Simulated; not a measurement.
# CH4Cl2Si: molecular dynamics, part 2 of 2

The plan is to follow the molecule's vibrations and see whether its bonds hold. The start is relaxed first. Runs: 166 steps of 0.25 fs under a Langevin thermostat at 700 K; 166 steps of 0.25 fs at constant energy, with velocities drawn for 1500 K; 166 steps of 1 fs at constant energy, with velocities drawn for 200 K. SMILES of the start: C[SiH](Cl)Cl.

RKS PBE-D4/def2-SVP. The steps go on from the part before.

### Step 10. Frames from the trajectory

Extended XYZ, with forces in eV/Å:

```xyz
8
time_fs=5.2 T=701 dE=0.6211
Si    0.090    0.038    0.054   -0.878   -1.165   -0.431
C    -0.148   -0.011    1.943    0.072   -0.199    1.640
H    -1.146   -0.372    2.541    1.399    1.736   -1.880
H     0.468   -0.794    2.506    0.399    0.722   -1.035
H     0.324    1.048    2.163   -1.184   -1.507    0.523
H     1.601    0.065   -0.414   -1.187    0.233    0.429
Cl   -1.085    1.633   -0.760    0.829   -0.621    0.449
Cl   -0.785   -1.748   -0.779    0.550    0.800    0.304
8
time_fs=10.5 T=1215 dE=0.2213
Si    0.101    0.031    0.071   -2.658   -0.811    0.099
C    -0.143    0.020    1.964    4.293   -0.054   -1.293
H    -1.029   -0.346    2.341   -3.005   -0.399    0.863
H     0.638   -0.638    2.494   -0.457    0.552   -0.840
H     0.170    1.051    2.197   -0.531    0.285    0.565
H     1.490    0.187   -0.309    0.831    0.080   -0.351
Cl   -1.082    1.617   -0.758    0.739   -0.611    0.448
Cl   -0.799   -1.745   -0.800    0.789    0.958    0.509
8
time_fs=15.5 T=1044 dE=0.3543
Si    0.091    0.018    0.088   -1.469    0.411   -0.486
C    -0.092    0.043    1.964   -3.387    1.365   -0.279
H    -1.240   -0.294    2.218    2.849   -0.055   -0.173
H     0.802   -0.427    2.348    0.175   -0.956    0.917
H    -0.125    1.117    2.367    0.361   -0.824   -0.693
H     1.509    0.319   -0.270    0.098   -0.364   -0.287
Cl   -1.074    1.598   -0.754    0.477   -0.494    0.327
Cl   -0.808   -1.736   -0.816    0.895    0.916    0.675
8
time_fs=20.8 T=801 dE=0.5441
Si    0.068    0.007    0.100    0.464    1.136   -1.206
C    -0.083    0.086    1.955    3.301    1.969    0.077
H    -1.016   -0.316    2.099   -2.627   -2.468    1.213
H     0.913   -0.389    2.363   -2.052    0.442   -0.076
H    -0.311    1.123    2.417    1.032   -0.844   -0.931
H     1.557    0.363   -0.300   -1.038   -0.740    0.033
Cl   -1.062    1.574   -0.747    0.140   -0.184    0.152
Cl   -0.810   -1.721   -0.827    0.780    0.688    0.739
8
time_fs=26.0 T=1058 dE=0.3435
Si    0.046    0.006    0.102   -0.821    0.144   -0.677
C    -0.055    0.139    1.940   -3.748   -2.993   -0.281
H    -0.963   -0.680    2.183    1.662    2.127   -0.334
H     0.733   -0.339    2.455    1.771   -0.470    0.854
H    -0.330    1.109    2.329   -0.159    0.724    0.255
H     1.404    0.235   -0.341    0.966   -0.205   -0.485
Cl   -1.049    1.549   -0.738   -0.187    0.330    0.000
Cl   -0.807   -1.700   -0.834    0.516    0.342    0.668
8
time_fs=31.0 T=738 dE=0.5923
Si    0.022    0.007    0.098    1.051   -0.494   -0.962
C    -0.078    0.137    1.927    2.478    1.407    2.369
H    -0.676   -0.676    2.232   -2.483   -0.877    0.648
H     0.810   -0.315    2.624   -0.860    1.518   -1.870
H    -0.360    1.243    2.297    0.271   -2.425   -0.571
H     1.409    0.049   -0.470    0.021    0.076    0.109
Cl   -1.038    1.527   -0.730   -0.505    0.963   -0.243
Cl   -0.800   -1.677   -0.835    0.028   -0.168    0.520
8
time_fs=36.2 T=996 dE=0.3919
Si    0.004    0.003    0.085    2.224   -1.115   -0.454
C    -0.072    0.132    1.950   -2.317   -3.677   -0.972
H    -0.786   -0.709    2.377    0.903    1.526   -0.717
H     0.822    0.001    2.463    2.559   -0.520    0.966
H    -0.406    1.079    2.201   -1.309    2.532    0.694
H     1.435   -0.118   -0.577   -0.838    0.522    0.798
Cl   -1.030    1.511   -0.724   -0.746    1.526   -0.520
Cl   -0.793   -1.655   -0.833   -0.477   -0.795    0.205
8
time_fs=41.5 T=501 dE=0.7762
Si    0.005   -0.010    0.069    0.006   -0.622    1.375
C    -0.083    0.089    1.970    1.375    4.166   -0.112
H    -0.826   -0.554    2.433    0.324   -1.020    0.593
H     1.082    0.252    2.340   -2.864   -0.983   -0.267
H    -0.615    1.189    2.196    1.369   -2.260   -0.650
H     1.311   -0.158   -0.512    1.354    0.498   -0.099
Cl   -1.027    1.507   -0.721   -0.728    1.648   -0.650
Cl   -0.789   -1.639   -0.829   -0.836   -1.427   -0.191
```

Reading of run 2. The temperature starts at 1500 K and averages 932 K in the second half, where it ranges from 501 to 1235 K. The total energy strays from its start by at most 0.24 meV/atom, 0.3 % of the mean kinetic energy, so a step of 0.25 fs is short enough over this time. No bond forms or breaks.

### Step 11. Run 3

166 steps of 1 fs at constant energy, with velocities drawn for 200 K, starting from the last frame of an earlier run, with new velocities.

File input.yaml:

```yaml
crystal:
  periodic: [false, false, false]
  atoms:
    - { symbol: Si, position_ang: [0.005204, -0.010041, 0.068699] }
    - { symbol: C, position_ang: [-0.083126, 0.088971, 1.969625] }
    - { symbol: H, position_ang: [-0.826136, -0.554368, 2.433399] }
    - { symbol: H, position_ang: [1.082118, 0.252014, 2.340134] }
    - { symbol: H, position_ang: [-0.615272, 1.188908, 2.195844] }
    - { symbol: H, position_ang: [1.310795, -0.158246, -0.512266] }
    - { symbol: Cl, position_ang: [-1.027193, 1.506803, -0.721323] }
    - { symbol: Cl, position_ang: [-0.78928, -1.639341, -0.828758] }
basis:
  gaussian: { orbitals: def2-SVP }
hamiltonian:
  xc: pbe
  dispersion: d4
md:
  timestep: 1.0
  n_steps: 166
  ensemble: nve
  temperature: 200.0
  initial_velocities: maxwell_boltzmann
  seed: 496508
```

Run with:

```
$ dft run input.yaml --threads 2 --pin off --max-ram 3072MiB --backend cpu --events-out ev --progress --plain --runs-dir out
```

The program printed, cut to the lines that bear on the results:

```text
Warning: RAYON_NUM_THREADS=2 ignored (pool sized by the plan → 2); use --threads N
[...]
Functional definition: PBE
[...]
976 factors; their error is unknown
[...]
mean field -34000.06615162 eV, -1249.4793849995 hartree, gradient 2.0e-5 eV, S^2 0.000000; 0 other end points of the search recorded, 0 dependent functions left out
[...]
reference -34000.06618204 eV, -1249.4793861176 hartree; 29, 29 occupied and 59, 59 virtual orbitals, 976 factors
md step     0: t =     0.00 fs  T =   200.0 K  F+E_penalty+E_count = -34000.27434909 eV  E_kin = 0.155112 eV  conserved = -34000.11923709 eV  (25 SCF iters)
[...]
md step    20: t =    20.00 fs  T =  1012.9 K  F+E_penalty+E_count = -34000.92401268 eV  E_kin = 0.785562 eV  conserved = -34000.13845100 eV  (28 SCF iters, 3 dispersion substeps)
[...]
md step    40: t =    40.00 fs  T =   556.3 K  F+E_penalty+E_count = -34000.56064465 eV  E_kin = 0.431449 eV  conserved = -34000.12919547 eV  (27 SCF iters, 3 dispersion substeps)
[...]
md step    60: t =    60.00 fs  T =   788.9 K  F+E_penalty+E_count = -34000.75264979 eV  E_kin = 0.611871 eV  conserved = -34000.14077873 eV  (27 SCF iters, 3 dispersion substeps)
[...]
md step    80: t =    80.00 fs  T =   475.5 K  F+E_penalty+E_count = -34000.49595537 eV  E_kin = 0.368763 eV  conserved = -34000.12719284 eV  (27 SCF iters, 5 dispersion substeps)
md step    81: t =    81.00 fs  T =   605.7 K  F+E_penalty+E_count = -34000.60249676 eV  E_kin = 0.469735 eV  conserved = -34000.13276174 eV  (28 SCF iters, 5 dispersion substeps)
```

### Step 12. More of the same log: dynamics from the last frame of an earlier run

The log, continued, cut to the lines that bear on the results:

```text
md step    82: t =    82.00 fs  T =   731.9 K  F+E_penalty+E_count = -34000.70442848 eV  E_kin = 0.567660 eV  conserved = -34000.13676890 eV  (27 SCF iters, 5 dispersion substeps)
[...]
md step   103: t =   103.00 fs  T =   546.7 K  F+E_penalty+E_count = -34000.55211824 eV  E_kin = 0.423981 eV  conserved = -34000.12813726 eV  (28 SCF iters, 3 dispersion substeps)
[...]
md step   124: t =   124.00 fs  T =   664.9 K  F+E_penalty+E_count = -34000.64207398 eV  E_kin = 0.515693 eV  conserved = -34000.12638110 eV  (27 SCF iters, 3 dispersion substeps)
[...]
md step   145: t =   145.00 fs  T =   812.6 K  F+E_penalty+E_count = -34000.76579988 eV  E_kin = 0.630217 eV  conserved = -34000.13558256 eV  (27 SCF iters, 3 dispersion substeps)
[...]
Total energy: -34000.81225154 eV, -1249.5068036656 hartree
Atom 0 at     0.078909     0.013036     0.139721 Å, force    -1.627703    -0.962871    -0.187242 eV/Å
Atom 1 at    -0.073199     0.154986     2.033692 Å, force     0.707386    -2.805171    -1.002549 eV/Å
Atom 2 at    -0.885349     0.785067     2.186853 Å, force    -2.098102     1.689845     0.538087 eV/Å
Atom 3 at    -0.338422    -0.847700     2.543257 Å, force     0.789089     1.175419    -0.498617 eV/Å
Atom 4 at     0.838038     0.663340     2.356443 Å, force     0.463797    -0.123381     0.517584 eV/Å
Atom 5 at     1.463932    -0.022035    -0.271745 Å, force     0.939879     0.239562    -0.378980 eV/Å
Atom 6 at    -1.085563     1.494141    -0.745712 Å, force     0.330237     0.441141     0.157071 eV/Å
Atom 7 at    -0.796268    -1.663074    -0.892513 Å, force     0.495416     0.345455     0.854646 eV/Å
Dipole moment:     0.257171     0.111983     0.471584 e Å
```

Wall time 5.7 min (2 threads of AMD EPYC (Zen 3), shared host); peak memory 0.14 GiB.

### Step 13. The trajectory

The trajectory, every 12 steps (energies from step 0):

```csv
time (fs),T (K),potential energy change (meV/atom),total energy change (meV/atom)
0.0,200,0.0,0.00
12.0,560,-35.5,-0.58
24.0,731,-52.9,-1.37
36.0,751,-55.8,-2.37
48.0,999,-81.1,-3.62
60.0,789,-59.8,-2.69
72.0,778,-58.1,-2.13
84.0,761,-56.7,-2.37
96.0,795,-59.6,-1.97
108.0,681,-47.3,-0.65
120.0,755,-53.8,0.01
132.0,983,-79.1,-3.13
144.0,935,-74.9,-3.69
156.0,920,-72.6,-2.79
166.0,853,-67.2,-3.94
```

time (fs), T (K) and a bar:
```
      0.0        200 
      7.0        895 #########################
     14.0        918 ##########################
     22.0        525 ############
     29.0        830 #######################
     36.0        751 ####################
     43.0        818 #######################
     51.0        630 ################
     58.0        773 #####################
     65.0        852 ########################
     72.0        778 #####################
     79.0        434 #########
     87.0        806 ######################
     94.0       1020 ##############################
    101.0        525 ############
    108.0        681 ##################
    115.0        638 ################
    123.0        801 ######################
    130.0        910 ##########################
    137.0        481 ##########
    144.0        935 ###########################
    152.0        665 #################
    159.0        381 #######
    166.0        853 ########################
```

Maxima of the velocity power spectrum (cm⁻¹, relative height; resolution about 400 cm⁻¹): 200 (68), 750 (41), 1360 (45), 2160 (16), 2960 (100).

### Step 14. Positions and forces

Extended XYZ, with forces in eV/Å:

```xyz
8
time_fs=21.0 T=718 dE=-0.4079
Si    0.033   -0.036    0.051    0.676    1.905   -0.771
C    -0.113    0.088    1.897    1.208    1.820    1.655
H    -0.849   -0.645    2.224   -0.106   -0.673    0.564
H     0.993   -0.062    2.380   -2.516    0.195   -0.776
H    -0.587    1.145    2.259    1.262   -2.027   -0.940
H     1.513    0.338   -0.352   -0.998   -0.772    0.032
Cl   -1.045    1.635   -0.718    0.162   -0.548    0.042
Cl   -0.787   -1.748   -0.796    0.311    0.101    0.194
8
time_fs=42.0 T=944 dE=-0.6014
Si    0.046    0.064   -0.002   -1.785   -1.732    0.136
C    -0.169   -0.029    1.879    1.724    1.974    0.079
H    -0.925   -0.681    2.241   -1.618   -0.838    0.067
H     0.739   -0.445    2.402   -0.086    0.494   -0.449
H    -0.368    1.044    2.246    0.248   -1.168   -0.166
H     1.398   -0.062   -0.542    0.626    0.477   -0.177
Cl   -1.047    1.730   -0.713    0.515   -0.633    0.133
Cl   -0.770   -1.856   -0.747    0.375    1.425    0.377
8
time_fs=62.0 T=598 dE=-0.3160
Si   -0.059    0.021   -0.074    0.187    0.794    1.275
C    -0.168   -0.080    1.808   -1.944   -0.250   -3.307
H    -1.071   -0.656    1.958   -1.554    0.290    0.215
H     0.424   -0.822    2.166    3.295   -2.367    1.370
H    -0.129    0.818    2.318    0.073    2.340    1.491
H     1.236    0.357   -0.636    0.946   -0.354   -0.310
Cl   -1.011    1.754   -0.698   -0.676   -0.061   -0.164
Cl   -0.712   -1.825   -0.665   -0.328   -0.391   -0.569
8
time_fs=83.0 T=787 dE=-0.4734
Si   -0.065    0.052   -0.072    1.521   -0.869    0.148
C    -0.200   -0.159    1.757   -2.613   -0.474   -0.775
H    -1.276   -0.237    2.144    1.115    0.303   -0.393
H     0.310   -1.072    1.977    0.703   -1.086    0.408
H     0.324    0.665    2.113    1.128    2.059    1.683
H     1.452   -0.033   -0.502   -1.082    0.594    0.165
Cl   -1.026    1.764   -0.703   -0.091   -0.065   -0.286
Cl   -0.692   -1.822   -0.643   -0.682   -0.462   -0.951
8
time_fs=104.0 T=682 dE=-0.3856
Si    0.024    0.059   -0.016   -1.341   -0.241    0.590
C    -0.149   -0.090    1.895   -2.746    0.043   -1.320
H    -1.308    0.336    2.014    2.630   -1.336    0.179
H    -0.008   -1.183    2.109   -0.620    0.397    0.059
H     0.521    0.436    2.559    0.538    0.865    0.258
H     1.285    0.412   -0.625    1.064   -0.288   -0.325
Cl   -1.062    1.751   -0.732    0.021   -0.767    0.320
Cl   -0.734   -1.857   -0.715    0.454    1.327    0.239
8
time_fs=124.0 T=665 dE=-0.3677
Si    0.039    0.025    0.040   -0.852   -0.587   -0.525
C    -0.158   -0.008    1.877   -0.594    0.735    2.794
H    -1.048    0.759    2.277    1.800   -2.333   -0.850
H    -0.057   -1.066    2.385   -1.118    1.371   -1.005
H     0.758    0.396    2.394   -0.135    0.459   -0.605
H     1.465   -0.068   -0.368    0.167    0.457   -0.203
Cl   -1.081    1.662   -0.732    0.685   -0.620    0.243
Cl   -0.742   -1.770   -0.770    0.048    0.516    0.150
8
time_fs=145.0 T=813 dE=-0.4915
Si   -0.015   -0.023    0.070    2.550    1.363    0.103
C    -0.104    0.118    1.920   -1.095   -0.831    2.039
H    -0.944    0.880    2.236    1.117   -1.487   -0.440
H    -0.214   -0.934    2.453   -0.280    1.707   -0.861
H     0.835    0.496    2.383    0.053    0.174   -0.408
H     1.452    0.283   -0.449   -0.975   -0.600    0.440
Cl   -1.049    1.518   -0.717   -0.891    1.252   -0.495
Cl   -0.749   -1.651   -0.822   -0.480   -1.578   -0.378
8
time_fs=166.0 T=853 dE=-0.5379
Si    0.079    0.013    0.140   -1.628   -0.963   -0.187
C    -0.073    0.155    2.034    0.707   -2.805   -1.002
H    -0.885    0.785    2.187   -2.098    1.690    0.538
H    -0.338   -0.848    2.543    0.789    1.175   -0.499
H     0.838    0.663    2.356    0.464   -0.123    0.518
H     1.464   -0.022   -0.272    0.940    0.240   -0.379
Cl   -1.086    1.494   -0.746    0.330    0.441    0.157
Cl   -0.796   -1.663   -0.892    0.495    0.345    0.855
```

On run 3: The temperature starts at 200 K and averages 735 K in the second half, where it ranges from 381 to 1073 K; the start was no minimum (force components up to 4.2 eV/Å), and the potential energy that it sheds (54 meV/atom) turns into motion, which in so few atoms is no thermal temperature. The total energy strays from its start by at most 4.40 meV/atom, 6.3 % of the mean kinetic energy, which is poor: the step of 1 fs is too long for the fastest motion. No bond forms or breaks.

### Step 15. Results

This closing draws on all 2 parts.

```
                                 quantity                                    value
                  relaxation of the start                  7 moves, 0.084 eV lower
                            run 1: length                     166 steps of 0.25 fs
  run 1: temperature, first and last step                           612 and 1182 K
          run 1: temperature, second half           mean 732 K, from 320 to 1425 K
     run 1: potential energy, second half  +39 meV/atom from this run's first step
            run 1: bonds formed or broken                                        0
                            run 2: length                     166 steps of 0.25 fs
  run 2: temperature, first and last step                           1500 and 501 K
          run 2: temperature, second half           mean 932 K, from 501 to 1235 K
     run 2: potential energy, second half  +55 meV/atom from this run's first step
run 2: largest change of the total energy                            0.24 meV/atom
            run 2: bonds formed or broken                                        0
                            run 3: length                        166 steps of 1 fs
  run 3: temperature, first and last step                            200 and 853 K
          run 3: temperature, second half           mean 735 K, from 381 to 1073 K
     run 3: potential energy, second half  -54 meV/atom from this run's first step
run 3: largest change of the total energy                            4.40 meV/atom
            run 3: bonds formed or broken                                        0
```

**Reading.** Mean temperatures of the second halves: 732 K, 932 K, 735 K. No bond formed or broke in any run. Averages from a run of 166 fs with 8 atoms are rough. The nuclei move classically, without zero-point motion, which matters most for hydrogen.
